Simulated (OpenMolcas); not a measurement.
# Si2H3F3 (SMILES F[Si](F)(F)[SiH3]): a chain of runs, part 2 of 3

OpenMolcas 26.06.

## Step 5: An energy scan at SC-NEVPT2(2,2)/ANO-RCC-VDZP (DKH2, RICD fitting, pt2 variant SC-NEVPT2) (run 4)

step4.input reads:

```
>>> COPY $CurrDir/step2.RasOrb $Project.RasOrb
>>> ForEach K in (1, 2, 3, 4, 5, 6, 7, 8, 9)

&GATEWAY
 COORD=$CurrDir/point$K.xyz
 BASIS=ANO-RCC-VDZP
 GROUP=NoSym
 RICD

&SEWARD

&RASSCF
 FILEORB=$Project.RasOrb
 SPIN=1
 NACTEL=2 0 0
 INACTIVE=28
 RAS2=2
 ORBLISTING=Nothing
 ORBAPPEAR=Compact

&CASPT2
 SC-NEVPT2
 FROZEN=13
>>> EndDo
```

Command:

```console
$ export MOLCAS_MEM=1860
$ pymolcas step4.input > step4.log
```

Output:

```text
--- Start Module: gateway ---

                                              &GATEWAY

                       available to each process: 1.9 GB of memory, 1 thread

++    Symmetry information:
      ---------------------

                    Character Table for C1

                             E
                    a        1  x, y, xy, Rz, z, xz, Ry, yz, Rx, I
--

++    Basis set information:
      ----------------------

      Basis set label: F.ANO-RCC...3S2P1D.

      Electronic valence basis set:
      ------------------
      Associated Effective Charge   9.000000 au
      Associated Actual Charge      9.000000 au
      Nuclear Model: Point charge

      Shell  nPrim  nBasis  Cartesian Spherical Contaminant
         s      14       3        X
         p       9       2        X
         d       4       1                 X

      Basis set label: SI.ANO-RCC...4S3P1D.

      Electronic valence basis set:
      ------------------
      Associated Effective Charge  14.000000 au
      Associated Actual Charge     14.000000 au
      Nuclear Model: Point charge

      Shell  nPrim  nBasis  Cartesian Spherical Contaminant
         s      17       4        X
         p      12       3        X
         d       5       1                 X

      Basis set label: F.ANO-RCC...3S2P1D.

      Electronic valence basis set:
      ------------------
      Associated Effective Charge   9.000000 au
      Associated Actual Charge      9.000000 au
      Nuclear Model: Point charge

      Shell  nPrim  nBasis  Cartesian Spherical Contaminant
         s      14       3        X
         p       9       2        X
         d       4       1                 X

      Basis set label: SI.ANO-RCC...4S3P1D.

      Electronic valence basis set:
      ------------------
      Associated Effective Charge  14.000000 au
      Associated Actual Charge     14.000000 au
      Nuclear Model: Point charge

      Shell  nPrim  nBasis  Cartesian Spherical Contaminant
         s      17       4        X
         p      12       3        X
         d       5       1                 X

      Basis set label: H.ANO-RCC...2S1P.

      Electronic valence basis set:
      ------------------
      Associated Effective Charge   1.000000 au
      Associated Actual Charge      1.000000 au
      Nuclear Model: Point charge

      Shell  nPrim  nBasis  Cartesian Spherical Contaminant
         s       8       2        X
         p       4       1        X
--

++    Molecular structure info:
      -------------------------

                    ************************************************
                    **** Cartesian Coordinates / bohr, angstrom ****
                    ************************************************

     Center  Label                x              y              z                     x              y              z
        1      F1               2.291661      -1.970404       3.053053              1.212695      -1.042693       1.615606
        2      SI2              0.825045      -1.838123       0.452223              0.436595      -0.972693       0.239306
        3      F3              -1.090570      -4.132251       0.413294             -0.577105      -2.186693       0.218706
[... 4 lines of this table left out ...]
        8      H8              -2.553218       1.999721      -2.548662             -1.351105       1.058207      -1.348694

                    ***************************************
                    *    InterNuclear Distances / bohr    *
                    ***************************************

               1 F1            2 SI2           3 F3            4 F4            5 SI5           6 H6
    1 F1       0.000000
    2 SI2      2.988776        0.000000
    3 F3       4.804310        2.989000        0.000000
    4 F4       4.804259        2.988911        4.804324        0.000000
    5 SI5      6.171898        4.400154        6.172012        6.172050        0.000000
    6 H6       6.838187        5.732013        6.838788        8.163757        2.522785        0.000000
    7 H7       6.965825        5.928547        8.403406        6.965355        2.804005        4.371791
    8 H8       8.403212        5.928493        6.965171        6.965835        2.804021        4.371757

               7 H7            8 H8
    7 H7       0.000000
    8 H8       4.599502        0.000000

                    *******************************************
                    *    InterNuclear Distances / angstrom    *
                    *******************************************

               1 F1            2 SI2           3 F3            4 F4            5 SI5           6 H6
    1 F1       0.000000
    2 SI2      1.581592        0.000000
    3 F3       2.542332        1.581710        0.000000
    4 F4       2.542305        1.581664        2.542339        0.000000
    5 SI5      3.266028        2.328461        3.266088        3.266108        0.000000
    6 H6       3.618613        3.033251        3.618931        4.320074        1.335000        0.000000
    7 H7       3.686156        3.137252        4.446891        3.685907        1.483816        2.313452
    8 H8       4.446788        3.137223        3.685810        3.686161        1.483824        2.313434

               7 H7            8 H8
    7 H7       0.000000
    8 H8       2.433952        0.000000

[... 145 lines left out ...]
                                         RASSCF iterations: Energy and convergence statistics
[... 22 lines left out ...]
      conf/sym  11     Coeff  Weight
[... 24 lines left out ...]
      Final state energy(ies):
[... 95 lines left out ...]
      Spin density orbitals for root   1 are written to the SPDORB.1 file
[... 93 lines left out ...]
      Reference energy:        -879.7227950336
[... 16 lines left out ...]
      Total energy:            -880.4772192009
[... 314 lines left out ...]
      Convergence after 10 iterations
[... 16 lines left out ...]
      Natural orbitals and occupation numbers for root  1
[... 23 lines left out ...]
::    RASSCF root number  1 Total energy:   -879.73408969
[... 104 lines left out ...]
 ###    WARNING: User changed nr of frozen orbitals.                         ###
[... 84 lines left out ...]
      Total energy:            -880.4880264265
[... 15 lines left out ...]
      Reference weight:           0.82860
[... 318 lines left out ...]
      Note: transformation to natural orbitals
[... 12 lines left out ...]
      *                                                    Final results                                                     *
[... 20 lines left out ...]
      Von Neumann Entropy (Root   1) =  0.10618
[... 149 lines left out ...]
      Imaginary shift                            0.00
[... 40 lines left out ...]
      Reference weight:           0.82820
[... 27 lines left out ...]
::    SC-NEVPT2 Root  1     Total energy:   -880.48307138
[... 307 lines left out ...]
      printout of CI-coefficients larger than  0.05 for root  1
[... 12 lines left out ...]
++    Final optimization conditions:
[... 46 lines left out ...]
      Dipole Moment (debye):
[... 138 lines left out ...]
 Compute H0 matrices for state    1
[... 29 lines left out ...]
  FINAL SC-NEVPT2 RESULT:
[... 238 lines left out ...]
      Nuclear repulsion energy =  314.20378588
[... 90 lines left out ...]
      energy=    -879.676791
[... 15 lines left out ...]
      RASSCF energy for state  1                   -879.67679133
[... 104 lines left out ...]
      Natural orbitals for root   1 are written to the RASORB.1 file
[... 92 lines left out ...]
  FINAL PC-NEVPT2 RESULT:
[... 15 lines left out ...]
      Reference energy:        -879.6767913285
[... 305 lines left out ...]
                                         RASSCF iterations: Energy and convergence statistics
[... 22 lines left out ...]
      conf/sym  11     Coeff  Weight
[... 24 lines left out ...]
      Final state energy(ies):
[... 95 lines left out ...]
      Spin density orbitals for root   1 are written to the SPDORB.1 file
[... 93 lines left out ...]
      Reference energy:        -879.6419044637
[... 16 lines left out ...]
      Total energy:            -880.3924230801
[... 312 lines left out ...]
      Convergence after 11 iterations
[... 16 lines left out ...]
      Natural orbitals and occupation numbers for root  1
[... 23 lines left out ...]
::    RASSCF root number  1 Total energy:   -879.61630986
[... 104 lines left out ...]
 ###    WARNING: User changed nr of frozen orbitals.                         ###
[... 84 lines left out ...]
      Total energy:            -880.3659583075
[... 15 lines left out ...]
      Reference weight:           0.82667
[... 318 lines left out ...]
      Note: transformation to natural orbitals
[... 12 lines left out ...]
      *                                                    Final results                                                     *
[... 20 lines left out ...]
      Von Neumann Entropy (Root   1) =  0.92742
[... 149 lines left out ...]
      Imaginary shift                            0.00
[... 40 lines left out ...]
      Reference weight:           0.82654
[... 27 lines left out ...]
::    SC-NEVPT2 Root  1     Total energy:   -880.35218987
[... 307 lines left out ...]
      printout of CI-coefficients larger than  0.05 for root  1
[... 12 lines left out ...]
++    Final optimization conditions:
[... 46 lines left out ...]
      Dipole Moment (debye):
[... 14 lines left out ...]
++    LoProp analysis:
      ----------------

++    Static properties:
      ------------------

      LoProp Charges per center

                   F1       SI2      F3       F4       SI5      H6       H7       H8
      Nuclear      9.0000  14.0000   9.0000   9.0000  14.0000   1.0000   1.0000   1.0000
      Electronic  -9.5326 -12.4250  -9.5326  -9.5324 -13.8050  -1.0006  -1.0859  -1.0859

      Total       -0.5326   1.5750  -0.5326  -0.5324   0.1950  -0.0006  -0.0859  -0.0859
--

      Natural Bond Order analysis for root number:  1

++    Natural Bond Order analysis
      ---------------------------
      Based on LoProp computed density
      -------------------------------------------------------------------------------------
      Atom A       Atom B       Bond Order
        SI2          SI5            0.814
      -------------------------------------------------------------------------------------
      NBO located      1.628 electrons involved in    1 bonds.
      NBO located      1.000 non-bonded electrons on atom F1
      NBO located      0.987 non-bonded electrons on atom F1
      NBO located      0.976 non-bonded electrons on atom SI2
      NBO located      1.000 non-bonded electrons on atom SI2
      NBO located      0.998 non-bonded electrons on atom SI2
      NBO located      0.997 non-bonded electrons on atom SI2
      NBO located      0.997 non-bonded electrons on atom SI2
      NBO located      1.000 non-bonded electrons on atom F3
      NBO located      0.989 non-bonded electrons on atom F3
      NBO located      1.000 non-bonded electrons on atom F4
      NBO located      0.992 non-bonded electrons on atom F4
      NBO located      0.985 non-bonded electrons on atom SI5
      NBO located      0.999 non-bonded electrons on atom SI5
      NBO located      1.000 non-bonded electrons on atom SI5
      NBO located      1.000 non-bonded electrons on atom SI5
      NBO located      1.000 non-bonded electrons on atom SI5
      The remaining   13.315 electrons are to be considered as diffuse
--

--

      Average orbitals are written to the RASORB file
      Natural orbitals for root   1 are written to the RASORB.1 file
      Spin density orbitals for root   1 are written to the SPDORB.1 file

--- Stop Module: rasscf /rc=_RC_ALL_IS_WELL_ ---
--- Module rasscf spent 4 seconds ---

--- Start Module: caspt2 ---

                                              &CASPT2

                       available to each process: 1.9 GB of memory, 1 thread

 ###############################################################################
 ###    WARNING: User changed nr of frozen orbitals.                         ###
 ###############################################################################

++    Wave function specifications:
      -----------------------------

      Number of closed shell electrons          30
      Number of electrons in active shells       2
      Max number of holes in RAS1 space          0
      Max number of electrons in RAS3 space      0
      Number of inactive orbitals               15
      Number of active orbitals                  2
      Number of secondary orbitals              63
      Spin quantum number                      0.0
      State symmetry                             1
      Number of CSFs                             3
      Number of CASSCF root(s) available         1
      NEVPT2 state passed to geometry opt.       1
      A file JOBMIX will be created
      This is a CASSCF or RASSCF reference function
--

++    Orbital specifications:
      -----------------------

      Symmetry species                           1
                                                 a
      Frozen orbitals                           13
      Inactive orbitals                         15
      Active orbitals                            2
      Secondary orbitals                        63
      Deleted orbitals                           0
      Number of basis functions                 93
--

++    NEVPT2 specifications:
      ----------------------

      Type of calculation                        SS-NEVPT2
      Internal contraction for energies          partially and strongly contracted
                                                 (PC-NEVPT2 and SC-NEVPT2)
      Denominator threshold for SC-NEVPT2        1.00E-09
      Fock operator                              state-specific
      0th-order Hamiltonian                      DYALL
      IPEA shift                                 0.00
      Real shift                                 0.00
      Imaginary shift                            0.00
      The input orbitals will be transformed to quasi-canonical
--

--------------------------------------------------------------------------------
 Estimated memory requirements:
  POLY3 :                   250070
  RHS:                      759440
  SIGMA :                   733840
  PRPCTL:                        0
 Available workspace:    232485138

++ NEVPT2 computation for group   1

********************************************************************************
 Multi-State initialization phase begins for group   1
--------------------------------------------------------------------------------
********************************************************************************
 Compute H0 matrices for state    1
--------------------------------------------------------------------------------
--------------------------------------------------------------------------------
 H0 matrices have been computed.

********************************************************************************
  NEVPT2 EQUATION SOLUTION
--------------------------------------------------------------------------------

  Total nr of NEVPT2 parameters:
   Before reduction:      611055
   After  reduction:      600477

 Variance of |WF0>:       3.4232015510
-----------------------------------------------------------------------------------------------------------------------------

  FINAL PC-NEVPT2 RESULT:

      Reference energy:        -879.5995233086
      E2 (Non-variational):      -0.7487330243
      E2 (Variational):          -0.7487330243
      Total energy:            -880.3482563329
      Residual norm:              0.0000000000
      Reference weight:           0.82654

      Contributions to the PC-NEVPT2 correlation energy
      Active & Virtual Only:         -0.0000460608
      One Inactive Excited:          -0.0213490445
      Two Inactive Excited:          -0.7273379190

  FINAL SC-NEVPT2 RESULT:

      Reference energy:        -879.5995233086
      E2 (Non-variational):      -0.7487271879
      E2 (Variational):          -0.7487271879
      Total energy:            -880.3482504965
      Residual norm:              0.0000000000
      Reference weight:           0.82656

      Contributions to the SC-NEVPT2 correlation energy
      Active & Virtual only:         -0.0000460772
      One Inactive Excited:          -0.0213432407
      Two Inactive Excited:          -0.7273378700

   (Skip denominator check etc. with SC-NEVPT2 wavefunction)

   (Skipping property calculation,
    use PROP keyword to activate)
--

  Total SC-NEVPT2 energies:
::    SC-NEVPT2 Root  1     Total energy:   -880.34825050

  A NEW JOBIPH FILE NAMED 'JOBMIX' IS PREPARED.
********************************************************************************
--- Stop Module: caspt2 /rc=_RC_ALL_IS_WELL_ ---
--- Module caspt2 spent 1 second ---

>>> END FOREACH

.##################.
.# Happy landing! #.
.##################.

    Timing: Wall=111.00 User=100.72 System=9.20
```

Run time: 1.9 min. Hardware: 1 thread of AMD EPYC 7R43 (Zen 3), shared host; peak memory 0.081 GiB.

The scan, from its lowest point:

```
H6–Si5 (Å)  energy (kJ/mol)
     1.335             28.3
     1.484              0.0
     1.632             13.0
     1.855             67.6
     2.152            156.5
     2.523            251.0
     2.968            320.5
     3.561            356.6
     4.452            366.9
```

(Continued in part 3 of 3.)
